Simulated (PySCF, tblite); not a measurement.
# Ge₂H₆S: bond homolysis, part 2 of 3

tblite 0.8.0 and PySCF 2.14.0. Atoms count from 0.

## (10) Harmonic vibrations (GeH₃ radical): PBE0-D3(BJ)/def2-SVP

Job settings and geometry (Å):

```
{"job": {"xc": "PBE0", "basis": "def2-SVP", "d3": "d3bj", "grid": 2, "kind": "hessian"}, "charge": 0, "multiplicity": 2}
Ge     1.688690    -0.237929     0.081852
H      2.956149    -0.610751    -0.713159
H      1.743916     1.231154     0.548544
H      1.479294    -1.190040     1.275535
```

The program printed:

```text
coarse grid: 14832 points
cycle   1  E = -2078.2076445938  dE = -7.678e-01  |g| = 2.168e-01  |ddm| = 1.259e+00
cycle   2  E = -2078.2087920937  dE = -1.147e-03  |g| = 2.235e-01  |ddm| = 2.401e-01
cycle   3  E = -2078.2184282082  dE = -9.636e-03  |g| = 5.929e-03  |ddm| = 1.201e-01
cycle   4  E = -2078.2184706190  dE = -4.241e-05  |g| = 1.418e-03  |ddm| = 1.506e-02
cycle   5  E = -2078.2184733051  dE = -2.686e-06  |g| = 5.241e-04  |ddm| = 3.234e-03
final grid: 29160 points
cycle   6  E = -2078.2184585492  dE = -3.897e-07  |g| = 3.421e-04  |ddm| = 1.336e-03
cycle   7  E = -2078.2184586269  dE = -7.772e-08  |g| = 3.145e-04  |ddm| = 7.114e-04
cycle   8  E = -2078.2184586618  dE = -3.487e-08  |g| = 6.749e-05  |ddm| = 2.675e-04
cycle   9  E = -2078.2184586685  dE = -6.656e-09  |g| = 2.862e-05  |ddm| = 1.778e-04
cycle  10  E = -2078.2184586699  dE = -1.431e-09  |g| = 1.334e-06  |ddm| = 9.961e-05
cycle  11  E = -2078.2184586699  dE =  9.095e-12  |g| = 2.454e-07  |ddm| = 8.258e-06
converged SCF energy = -2078.2184586699

mode    cm-1
  1     696.6
  2     858.2
  3     860.1
  4    2113.1
  5    2150.8
  6    2154.4
ZPE 52.834  H(298)-E 63.383  G(298)-E -5.183 kJ/mol  S 229.97 J/(mol K)
```

Wall time 12 s (1 thread of Intel Xeon Platinum 8488C, shared host); peak memory 0.59 GiB.

Zero-point energy 52.83 kJ/mol (xTB gave 45.48).

## (11) Relaxing the molecule with GFN2-xTB

This step treats GeH₃S radical, labelled `[S][GeH3]` (the label fixes atoms and charge, not where charge and spin sit).

Job settings and geometry (Å):

```
{"job": {"kind": "relax", "xc": "GFN2-xTB", "basis": "xTB"}, "charge": 0, "multiplicity": 2}
S      0.037400    -0.368700    -1.416300
Ge    -1.683800     0.214300    -0.098400
H     -1.741700    -0.776800     1.116900
H     -2.937100     0.129200    -0.965600
H     -1.477200     1.635800     0.460300
```

The program printed:

```text
step      E/eV     max force
  0    -181.69102    0.960
  1    -181.72277    0.743
  2    -181.77364    0.577
  3    -181.78012    0.266
  4    -181.78404    0.143
  5    -181.78545    0.093
  6    -181.78579    0.091
  7    -181.78696    0.083
  8    -181.78780    0.073
  9    -181.78833    0.039
 10    -181.78844    0.024
 11    -181.78849    0.027
 12    -181.78855    0.034
 13    -181.78864    0.036
 14    -181.78871    0.024
 15    -181.78874    0.013
 16    -181.78875    0.004
```

Relaxation path:

```
step  energy from step 0 (eV)  largest force (eV/Å)
   0                   0.0000                0.9598
   1                  -0.0317                0.7425
   2                  -0.0826                0.5769
   3                  -0.0891                0.2662
   4                  -0.0930                0.1427
   5                  -0.0944                0.0929
   6                  -0.0948                0.0909
   7                  -0.0959                0.0827
   8                  -0.0968                0.0735
   9                  -0.0973                0.0391
  10                  -0.0974                0.0244
  11                  -0.0975                0.0266
  12                  -0.0975                0.0345
  13                  -0.0976                0.0355
  14                  -0.0977                0.0241
  15                  -0.0977                0.0127
  16                  -0.0977                0.0042
```

Close pairs (by a distance rule), those that changed most:

```
  bond  before (Å)  after (Å)  change (Å)
S0–Ge1       2.245      2.160      -0.085
Ge1–H2       1.569      1.501      -0.069
Ge1–H4       1.541      1.501      -0.040
Ge1–H3       1.526      1.501      -0.026
```

The final coordinates are the input of the step that follows.

## (12) Vibrational analysis with GFN2-xTB

Job settings and geometry (Å):

```
{"job": {"kind": "ir", "xc": "GFN2-xTB", "basis": "xTB"}, "charge": 0, "multiplicity": 2}
S      0.020016    -0.342928    -1.364736
Ge    -1.653471     0.196992    -0.110571
H     -1.758736    -0.748267     1.050298
H     -2.931301     0.136894    -0.895614
H     -1.478912     1.590954     0.417506
```

The program printed:

```text
mode    cm-1     km/mol
  1     417.7     11.39
  2     466.6     52.82
  3     466.8     52.83
  4     747.6    379.61
  5     819.7    104.41
  6     820.4    104.54
  7    1929.7     40.24
  8    2007.4    365.51
  9    2008.2    365.45
ZPE 57.924  H(298)-E 70.557  G(298)-E -10.492 kJ/mol  S 271.84 J/(mol K)
```

Which atoms move in the most intense modes:

```
cm⁻¹  km/mol                      atoms
 467    52.8  H3 46 %, H2 35 %, H4 12 %
 467    52.8  H4 50 %, H2 27 %, H3 16 %
 748   379.6  H4 33 %, H2 32 %, H3 32 %
 820   104.4  H4 48 %, H2 37 %, H3 14 %
 820   104.5  H3 52 %, H2 29 %, H4 18 %
1930    40.2  H3 34 %, H4 33 %, H2 33 %
2007   365.5           H3 63 %, H4 27 %
2008   365.4           H2 58 %, H4 39 %
```

## (13) Relaxing the molecule at PBE0-D3(BJ)/def2-SVP

This step treats GeH₃S radical, labelled `[S][GeH3]` (the label fixes atoms and charge, not where charge and spin sit).

Job settings and geometry (Å):

```
{"job": {"xc": "PBE0", "basis": "def2-SVP", "d3": "d3bj", "grid": 1, "kind": "geom"}, "charge": 0, "multiplicity": 2}
S      0.020016    -0.342928    -1.364736
Ge    -1.653471     0.196992    -0.110571
H     -1.758736    -0.748267     1.050298
H     -2.931301     0.136894    -0.895614
H     -1.478912     1.590954     0.417506
```

The program printed:

```text
step   0  E = -2476.17391784  max force = 0.013577
step   1  E = -2476.17661991  max force = 0.004060
step   2  E = -2476.17683026  max force = 0.000338
step   3  E = -2476.17683413  max force = 0.000105
optimisation converged
```

Wall time 6.5 s (1 thread of Intel Xeon Platinum 8488C, shared host).

The steps of the relaxation:

```
step  energy from step 0 (eV)  largest force component (eV/Å)
   0                   0.0000                          0.6982
   1                  -0.0735                          0.2088
   2                  -0.0793                          0.0174
   3                  -0.0794                          0.0054
```

Close pairs (by a distance rule), those that changed most:

```
  bond  before (Å)  after (Å)  change (Å)
S0–Ge1       2.160      2.217      +0.057
Ge1–H2       1.501      1.540      +0.039
Ge1–H3       1.501      1.539      +0.038
Ge1–H4       1.501      1.539      +0.038
```

The final coordinates are the input of the step that follows.

```
                         at the end point                 value
rotational constants (GHz, main isotopes)  78.875, 4.325, 4.325
                        dipole moment (D)                  1.39
                                     ⟨S²⟩                 0.754
```

## (14) Harmonic vibrations (GeH3S radical): PBE0-D3(BJ)/def2-SVP

Job settings and geometry (Å):

```
{"job": {"xc": "PBE0", "basis": "def2-SVP", "d3": "d3bj", "grid": 2, "kind": "hessian"}, "charge": 0, "multiplicity": 2}
S      0.023111    -0.357219    -1.409306
Ge    -1.663476     0.222879    -0.093291
H     -1.701690    -0.797033     1.059349
H     -2.952168     0.119982    -0.928641
H     -1.504029     1.647682     0.464920
```

The program printed:

```text
coarse grid: 21152 points
cycle   1  E = -2476.1460368687  dE = -6.824e-01  |g| = 2.727e-01  |ddm| = 1.532e+00
cycle   2  E = -2476.1377333357  dE =  8.304e-03  |g| = 3.299e-01  |ddm| = 5.570e-01
cycle   3  E = -2476.1765295579  dE = -3.880e-02  |g| = 1.345e-02  |ddm| = 3.465e-01
cycle   4  E = -2476.1767912879  dE = -2.617e-04  |g| = 6.164e-03  |ddm| = 3.421e-02
cycle   5  E = -2476.1768304328  dE = -3.914e-05  |g| = 1.635e-03  |ddm| = 1.293e-02
cycle   6  E = -2476.1768337651  dE = -3.332e-06  |g| = 4.066e-04  |ddm| = 3.464e-03
final grid: 40904 points
cycle   7  E = -2476.1768189530  dE = -2.640e-07  |g| = 2.634e-04  |ddm| = 1.276e-03
cycle   8  E = -2476.1768190003  dE = -4.738e-08  |g| = 2.734e-04  |ddm| = 8.498e-04
cycle   9  E = -2476.1768190512  dE = -5.091e-08  |g| = 6.401e-05  |ddm| = 4.233e-04
cycle  10  E = -2476.1768190627  dE = -1.144e-08  |g| = 3.983e-05  |ddm| = 2.429e-04
cycle  11  E = -2476.1768190707  dE = -8.046e-09  |g| = 2.274e-05  |ddm| = 2.284e-04
cycle  12  E = -2476.1768190750  dE = -4.235e-09  |g| = 2.178e-05  |ddm| = 1.307e-04
cycle  13  E = -2476.1768190884  dE = -1.347e-08  |g| = 2.117e-05  |ddm| = 4.234e-04
cycle  14  E = -2476.1768191194  dE = -3.097e-08  |g| = 1.983e-05  |ddm| = 1.023e-03
cycle  15  E = -2476.1768192826  dE = -1.632e-07  |g| = 1.098e-05  |ddm| = 7.787e-03
cycle  16  E = -2476.1768193124  dE = -2.976e-08  |g| = 6.282e-06  |ddm| = 3.175e-03
cycle  17  E = -2476.1768193198  dE = -7.448e-09  |g| = 2.806e-06  |ddm| = 1.823e-03
cycle  18  E = -2476.1768193209  dE = -1.093e-09  |g| = 7.732e-07  |ddm| = 9.397e-04
cycle  19  E = -2476.1768193209  dE =  9.095e-13  |g| = 2.957e-07  |ddm| = 5.316e-05
converged SCF energy = -2476.1768193209

mode    cm-1
  1    -419.5
  2     405.1
  3     566.4
  4     823.5
  5     866.4
  6     876.7
  7    2150.8
  8    2156.9
  9    2159.5
ZPE 62.355  H(298)-E 74.811  G(298)-E -8.940 kJ/mol  S 280.90 J/(mol K)
```

Wall time 36 s (1 thread of Intel Xeon Platinum 8488C, shared host); peak memory 0.83 GiB.

Zero-point energy 62.35 kJ/mol (xTB gave 57.92). The log holds an imaginary mode, so this geometry is no minimum and the value is not that of one.

## (15) Geometry optimisation at PBE0-D3(BJ)/def2-SVP

This step treats GeH3S radical, labelled `[S][GeH3]` (the label fixes atoms and charge, not where charge and spin sit).

Job settings and geometry (Å):

```
{"job": {"xc": "PBE0", "basis": "def2-SVP", "d3": "d3bj", "grid": 1, "kind": "geom"}, "charge": 0, "multiplicity": 2}
S      0.026127    -0.359133    -1.404408
Ge    -1.665868     0.224394    -0.097093
H     -1.573426    -0.845328     1.018495
H     -3.035873     0.138320    -0.805527
H     -1.468772     1.627276     0.506109
```

The program printed:

```text
step   0  E = -2476.17672601  max force = 0.002490
step   1  E = -2476.17616482  max force = 0.011518
step   2  E = -2476.17688990  max force = 0.001055
step   3  E = -2476.17690169  max force = 0.000259
optimisation converged
```

It took 8.3 s on 1 thread of Intel Xeon Platinum 8488C, shared host.

The steps of the relaxation: (the energy doesn't fall at every step)

```
step  energy from step 0 (eV)  largest force component (eV/Å)
   0                   0.0000                          0.1280
   1                   0.0153                          0.5923
   2                  -0.0045                          0.0543
   3                  -0.0048                          0.0133
```

Close pairs (by a distance rule), those that changed most:

```
  bond  before (Å)  after (Å)  change (Å)
Ge1–H2       1.548      1.541      -0.007
Ge1–H3       1.545      1.539      -0.006
Ge1–H4       1.540      1.539      -0.001
S0–Ge1       2.216      2.217      +0.001
```

The end geometry stands in the next job.

```
                         at the end point                 value
rotational constants (GHz, main isotopes)  78.847, 4.323, 4.322
                        dipole moment (D)                  1.40
                                     ⟨S²⟩                 0.754
```

## (16) Harmonic vibrations (GeH3S radical): PBE0-D3(BJ)/def2-SVP

Job settings and geometry (Å):

```
{"job": {"xc": "PBE0", "basis": "def2-SVP", "d3": "d3bj", "grid": 2, "kind": "hessian"}, "charge": 0, "multiplicity": 2}
S     -0.061668    -0.649907    -1.355836
Ge    -1.648220     0.235497    -0.085218
H     -1.940154    -0.842889     0.976154
H     -2.911703     0.519518    -0.916132
H     -1.156256     1.523116     0.598331
```

The program printed:

```text
coarse grid: 21152 points
cycle   1  E = -2476.1457496727  dE = -6.828e-01  |g| = 2.734e-01  |ddm| = 1.531e+00
cycle   2  E = -2476.1371478015  dE =  8.602e-03  |g| = 3.313e-01  |ddm| = 5.615e-01
cycle   3  E = -2476.1765876362  dE = -3.944e-02  |g| = 1.370e-02  |ddm| = 3.499e-01
cycle   4  E = -2476.1768556871  dE = -2.681e-04  |g| = 6.281e-03  |ddm| = 3.428e-02
cycle   5  E = -2476.1768972192  dE = -4.153e-05  |g| = 1.696e-03  |ddm| = 1.326e-02
cycle   6  E = -2476.1769008965  dE = -3.677e-06  |g| = 4.594e-04  |ddm| = 3.619e-03
final grid: 40904 points
cycle   7  E = -2476.1769007206  dE = -3.369e-07  |g| = 2.860e-04  |ddm| = 1.352e-03
cycle   8  E = -2476.1769007989  dE = -7.838e-08  |g| = 2.882e-04  |ddm| = 9.399e-04
cycle   9  E = -2476.1769008621  dE = -6.315e-08  |g| = 8.006e-05  |ddm| = 4.600e-04
cycle  10  E = -2476.1769008880  dE = -2.594e-08  |g| = 5.400e-05  |ddm| = 3.562e-04
cycle  11  E = -2476.1769009115  dE = -2.352e-08  |g| = 3.763e-05  |ddm| = 4.040e-04
cycle  12  E = -2476.1769009250  dE = -1.343e-08  |g| = 3.649e-05  |ddm| = 2.468e-04
cycle  13  E = -2476.1769009772  dE = -5.223e-08  |g| = 3.460e-05  |ddm| = 9.958e-04
cycle  14  E = -2476.1769010544  dE = -7.720e-08  |g| = 3.192e-05  |ddm| = 1.585e-03
cycle  15  E = -2476.1769013164  dE = -2.620e-07  |g| = 1.960e-05  |ddm| = 7.289e-03
cycle  16  E = -2476.1769014158  dE = -9.939e-08  |g| = 1.024e-05  |ddm| = 5.849e-03
cycle  17  E = -2476.1769014257  dE = -9.972e-09  |g| = 4.040e-06  |ddm| = 1.586e-03
cycle  18  E = -2476.1769014284  dE = -2.692e-09  |g| = 1.099e-06  |ddm| = 1.276e-03
cycle  19  E = -2476.1769014284  dE = -1.683e-11  |g| = 5.245e-07  |ddm| = 6.816e-05
converged SCF energy = -2476.1769014284

mode    cm-1
  1     371.2
  2     401.7
  3     501.1
  4     827.3
  5     853.3
  6     887.1
  7    2145.3
  8    2158.4
  9    2159.0
ZPE 61.634  H(298)-E 74.339  G(298)-E -9.836 kJ/mol  S 282.32 J/(mol K)
```

It took 35 s on 1 thread of Intel Xeon Platinum 8488C, shared host; peak memory 0.83 GiB.

Zero-point energy 61.63 kJ/mol (xTB gave 57.92).

## (17) Single point (GeH₃ radical): M06-2X/def2-TZVP

Geometry: PBE0-D3(BJ)/def2-SVP.

Job settings and geometry (Å):

```
{"job": {"kind": "sp", "xc": "M06-2X", "basis": "def2-TZVP", "grid": 3}, "charge": 0, "multiplicity": 2}
Ge     1.688690    -0.237929     0.081852
H      2.956149    -0.610751    -0.713159
H      1.743916     1.231154     0.548544
H      1.479294    -1.190040     1.275535
```

The program printed:

```text
coarse grid: 14832 points
cycle   1  E = -2078.7258159084  dE = -8.002e-01  |g| = 2.633e-01  |ddm| = 1.077e+00
cycle   2  E = -2078.7321822793  dE = -6.366e-03  |g| = 2.561e-01  |ddm| = 2.815e-01
cycle   3  E = -2078.7410345642  dE = -8.852e-03  |g| = 1.073e-02  |ddm| = 9.342e-02
cycle   4  E = -2078.7412007397  dE = -1.662e-04  |g| = 3.613e-03  |ddm| = 2.904e-02
cycle   5  E = -2078.7412142268  dE = -1.349e-05  |g| = 1.010e-03  |ddm| = 8.845e-03
cycle   6  E = -2078.7412156589  dE = -1.432e-06  |g| = 2.991e-04  |ddm| = 2.079e-03
final grid: 50064 points
cycle   7  E = -2078.7414368283  dE = -1.155e-06  |g| = 5.743e-04  |ddm| = 2.021e-03
cycle   8  E = -2078.7414368990  dE = -7.071e-08  |g| = 5.488e-04  |ddm| = 5.495e-04
cycle   9  E = -2078.7414369430  dE = -4.401e-08  |g| = 5.558e-05  |ddm| = 2.090e-04
cycle  10  E = -2078.7414369497  dE = -6.662e-09  |g| = 1.841e-05  |ddm| = 1.414e-04
converged SCF energy = -2078.7414369497
```

It took 2 s on 1 thread of Intel Xeon Platinum 8488C, shared host.

## (18) Single point (GeH3S radical): M06-2X/def2-TZVP

Geometry: PBE0-D3(BJ)/def2-SVP.

Job settings and geometry (Å):

```
{"job": {"kind": "sp", "xc": "M06-2X", "basis": "def2-TZVP", "grid": 3}, "charge": 0, "multiplicity": 2}
S     -0.061668    -0.649907    -1.355836
Ge    -1.648220     0.235497    -0.085218
H     -1.940154    -0.842889     0.976154
H     -2.911703     0.519518    -0.916132
H     -1.156256     1.523116     0.598331
```

The program printed:

```text
coarse grid: 21152 points
cycle   1  E = -2476.9053898544  dE = -6.970e-01  |g| = 3.316e-01  |ddm| = 1.212e+00
cycle   2  E = -2476.9195428007  dE = -1.415e-02  |g| = 3.505e-01  |ddm| = 3.855e-01
cycle   3  E = -2476.9521667959  dE = -3.262e-02  |g| = 2.645e-02  |ddm| = 2.040e-01
cycle   4  E = -2476.9533555116  dE = -1.189e-03  |g| = 9.289e-03  |ddm| = 4.801e-02
cycle   5  E = -2476.9535457892  dE = -1.903e-04  |g| = 4.383e-03  |ddm| = 1.857e-02
cycle   6  E = -2476.9535698702  dE = -2.408e-05  |g| = 1.651e-03  |ddm| = 7.067e-03
cycle   7  E = -2476.9535751518  dE = -5.282e-06  |g| = 5.820e-04  |ddm| = 3.499e-03
final grid: 68944 points
cycle   8  E = -2476.9535391527  dE = -4.530e-06  |g| = 9.352e-04  |ddm| = 4.808e-03
cycle   9  E = -2476.9535395069  dE = -3.542e-07  |g| = 5.768e-04  |ddm| = 1.251e-03
cycle  10  E = -2476.9535396385  dE = -1.316e-07  |g| = 1.420e-04  |ddm| = 5.045e-04
cycle  11  E = -2476.9535396874  dE = -4.892e-08  |g| = 6.805e-05  |ddm| = 3.231e-04
cycle  12  E = -2476.9535397026  dE = -1.523e-08  |g| = 3.132e-05  |ddm| = 2.048e-04
cycle  13  E = -2476.9535397063  dE = -3.728e-09  |g| = 1.652e-05  |ddm| = 1.054e-04
converged SCF energy = -2476.9535397063
```

Wall time 6.4 s (1 thread of Intel Xeon Platinum 8488C, shared host).

(Part 2 of 3 ends here.)
